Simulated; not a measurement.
**ScBIr3: a trial structure relaxed**

Where does ScBIr3 go from the start given, hexagonal perovskite (2H) type (P6_3/mmc, No. 194)?

Program: an electronic-structure code. Level of theory: DFT PBE, scalar-relativistic, plane waves, PAW. These are calculated values, not measurements.

## (1) The system as given

Symmetry: P6_3/mmc, No. 194, hexagonal system. The conventional cell has a = 5.588 Å, b = 5.588 Å, c = 4.774 Å, α = 90.00°, β = 90.00°, γ = 120.00°. Sc (site symmetry -6m2) is surrounded by 12 Ir at 2.80 to 3.00 Å. Around B (site symmetry -3m) lie 6 Ir at 1.85 Å. Around Ir (site symmetry mm2) lie 2 B at 1.85 Å.

Structure file:

```xyz
10
Lattice="5.5875 0.0000 0.0000 -2.7938 4.8389 0.0000 0.0000 0.0000 4.7737" Properties=species:S:1:pos:R:3 pbc="T T T"
Sc    0.0000    3.2260    3.5803
Sc    2.7938    1.6130    1.1934
B     0.0000    0.0000    2.3869
B     0.0000    0.0000    0.0000
Ir    0.0000    1.4130    1.1934
Ir    4.3639    0.7065    3.5803
Ir    2.7938    3.4260    3.5803
Ir   -1.5701    4.1325    1.1934
Ir    1.5701    4.1325    1.1934
Ir    1.2237    0.7065    3.5803
```

## (2) A first look at the start

input.yaml reads:

```yaml
crystal:
  lattice:
    - [5.5875333694, 0.0, 0.0]
    - [-2.7937666847, 4.8389458424, 0.0]
    - [0.0, 0.0, 4.7737185625]
  atoms:
    - { symbol: Sc, position: [0.3333333333, 0.6666666667, 0.75] }
    - { symbol: Sc, position: [0.6666666667, 0.3333333333, 0.25] }
    - { symbol: B, position: [0.0, 0.0, 0.5] }
    - { symbol: B, position: [0.0, 0.0, 0.0] }
    - { symbol: Ir, position: [0.146, 0.2919999999, 0.25] }
    - { symbol: Ir, position: [0.854, 0.146, 0.75] }
    - { symbol: Ir, position: [0.854, 0.7080000001, 0.75] }
    - { symbol: Ir, position: [0.146, 0.854, 0.25] }
    - { symbol: Ir, position: [0.7080000001, 0.854, 0.25] }
    - { symbol: Ir, position: [0.2919999999, 0.146, 0.75] }
basis:
  ecutwfc: 420
kpoints:
  mp_grid: { grid: [6, 6, 4] }
hamiltonian:
  xc: pbe
scf:
  occupations: { method: gaussian, width: 0.1 }
  lower_state_search: "off"
output:
  forces: true
  stress: true
  eigenvalues: true
```

Started as:

```bash
> dft run input.yaml --threads 1 --pin off --max-ram 2560MiB --backend cpu --events-out ev --progress --plain --runs-dir out
```

The program printed (excerpt; [...] marks lines left out):

```text
Warning: RAYON_NUM_THREADS=1 ignored (pool sized by the plan → 1); use --threads N
[...]
Pseudopotentials: kind: paw
Pseudopotential: Sc, paw, valence charge 11, recommended cutoff 420 eV (normal), Sc.paw
Pseudopotential: B, paw, valence charge 3, recommended cutoff 420 eV (normal), B.paw
Pseudopotential: Ir, paw, valence charge 17, recommended cutoff 420 eV (normal), Ir.paw
Functional definition: PBE
[...]
Crystal: 10 atoms, lattice volume = 129.071 Å³
Basis set: ecut = 420 eV, 2535 PW (Γ), exchange–correlation on 80×80×64 points (8 copies of the dense FFT grid, shifted against one another)
Bands: 78, of which v1, the nominal top of the filled ones, is band 65 counted from 1 (64 counted from 0)
Symmetry: 24 space group operations
[...]
Entropy (-TS):   -0.022829 eV (-2.283 meV/atom)
Fermi energy:    21.784621 eV
[...]
--- Forces (eV/Å), atoms counted from 1 ---
  atom   1  Sc     0.00000000     0.00000000     0.00000000
  atom   2  Sc    -0.00000000    -0.00000000     0.00000000
  atom   3  B      0.00000000     0.00000000     0.00000000
  atom   4  B      0.00000000    -0.00000000     0.00000000
  atom   5  Ir     0.00000000    15.66996494     0.00000000
  atom   6  Ir   -13.57058771     7.83498247     0.00000000
  atom   7  Ir     0.00000000   -15.66996494     0.00000000
  atom   8  Ir    13.57058771    -7.83498247     0.00000000
[...]
--- Stress (GPa, compression-positive) ---
       77.353662       0.000000       0.000000
        0.000000      77.353662       0.000000
        0.000000       0.000000      78.529929
  P = ⅓ Tr σ = 77.7458 GPa (777.458 kbar)
--- Band table (eV; the first three rows and the last of 21) ---
[...]
```

It took 12 s on 1 thread of Arm Neoverse V1, shared host; peak memory 0.49 GiB.

Read-out: pressure 77.7 GPa, largest force 15.67 eV/Å, gap on this mesh none (metal). Stress or forces are large, so a loose relaxation on a coarse mesh comes first.

(Continued in part 2 of 3.)
